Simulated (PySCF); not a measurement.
# SiNH4Se (SMILES N[SiH][SeH]): UPBE/cc-pV(T+d)Z

Aim: the vertical ionisation energy of SiNH4Se at UPBE/cc-pV(T+d)Z, from 2 runs. 

The results are computed with PySCF 2.14.0.

**1. The molecule**

SiNH4Se has 7 atoms, charge 0, and is taken as a doublet. SMILES: `N[SiH][SeH]`. Geometry: a GFN2-xTB relaxation, a rough one for these elements and not checked as a minimum. This is one conformer, not always the lowest.

Bond lengths: N1–Si2 1.721 Å, Si2–Se3 2.311 Å, N1–H4 1.008 Å, N1–H5 1.006 Å, Si2–H6 1.466 Å, Se3–H7 1.441 Å. Angles: N1–Si2–Se3 104.1°, N1–Si2–H6 104.2°, Se3–Si2–H6 111.1°, Si2–N1–H4 119.9°, Si2–N1–H5 120.7°, Si2–Se3–H7 93.8°, H4–N1–H5 110.9°.

**2. A single-point energy at UPBE/cc-pV(T+d)Z**

Input file job.py:

```python
from pyscf import gto, dft

system = gto.M(
    atom='''
N       -1.061410       0.461570      -0.627200
Si       0.067750       0.234880       0.651650
Se       1.610590      -1.250310      -0.215820
H       -1.411460      -0.335320      -1.136200
H       -1.754620       1.188480      -0.576880
H        0.663280       1.560460       0.843840
H        1.885870      -1.859760       1.060600
''',
    max_memory=1860,
    spin=1,
    charge=0,
    verbose=4,
    basis='cc-pv(t+d)z',
)

mf = dft.UKS(system)
mf.xc = 'pbe'
mf.conv_tol = 1e-10
mf.grids.level = 4
mf.kernel()
if not mf.converged:
    mf = mf.newton().run(mf.mo_coeff, mf.mo_occ)

etot = mf.e_tot
print('E = %.10f Eh' % etot)
```

Started as:

```
$ OMP_NUM_THREADS=1 python job.py
```

What it wrote:

```text
PySCF version 2.14.0

[... 59 lines left out ...]
WARN: HOMO -0.171592567415466 >= LUMO -0.171592567415463
[... 50 lines left out ...]
converged SCF energy = -2747.71345113589  <S^2> = 0.75237661  2S+1 = 2.0023752
E = -2747.7134511359 Eh
```

Run time: 56 s. Hardware: 1 thread of Arm Neoverse V2, shared host; peak memory 1.4 GiB.

**3. The singlet cation**

Input file run.py:

```python
from pyscf import gto, dft

molecule = gto.M(
    atom='''
N     -2.005774     0.872241    -1.185236
Si     0.128029     0.443859     1.231440
Se     3.043574    -2.362743    -0.407841
H     -2.667273    -0.633663    -2.147107
H     -3.315751     2.245902    -1.090145
H      1.253418     2.948842     1.594626
H      3.563778    -3.514437     2.004244
''',
    basis='cc-pv(t+d)z',
    unit='bohr',
    verbose=3,
    max_memory=1860,
    charge=1,
    spin=0,
)

myscf = dft.RKS(molecule, xc='pbe')
myscf.conv_tol = 1e-10
myscf.grids.level = 4
myscf.kernel()
if not myscf.converged:
    myscf = myscf.newton().run(myscf.mo_coeff, myscf.mo_occ)

e_final = myscf.e_tot
print('E(%s) = %.9f' % ('PBE', e_final))
```

Started as:

```
$ OMP_NUM_THREADS=1 python run.py
```

What it wrote:

```text
converged SCF energy = -2747.44508451922
E(PBE) = -2747.445084519
```

Run time: 35 s. Hardware: 1 thread of Arm Neoverse V2, shared host; peak memory 1.4 GiB.

**4. What came out**

Level: UPBE/cc-pV(T+d)Z.

```
                                           quantity           value
                      doublet SiNH4Se: total energy  -2747.71345 Eh
                     doublet SiNH4Se: dipole moment          2.00 D
doublet SiNH4Se: HOMO energy (highest over α and β)        -4.35 eV
 doublet SiNH4Se: LUMO energy (lowest over α and β)        -2.99 eV
                              doublet SiNH4Se: ⟨S²⟩           0.752
                       singlet cation: total energy  -2747.44508 Eh
                        singlet cation: HOMO energy       -11.52 eV
                        singlet cation: LUMO energy       -10.15 eV
                      singlet cation: HOMO–LUMO gap         1.37 eV
 vertical ionisation energy (to the singlet cation)        7.303 eV
```

**Reading.** The vertical ionisation energy comes to 7.30 eV (168 kcal/mol). Only the singlet of the ionised species was computed; a triplet could lie lower. Mulliken charges (singlet cation) run from -0.17 on N1 to +0.47 on Si2.
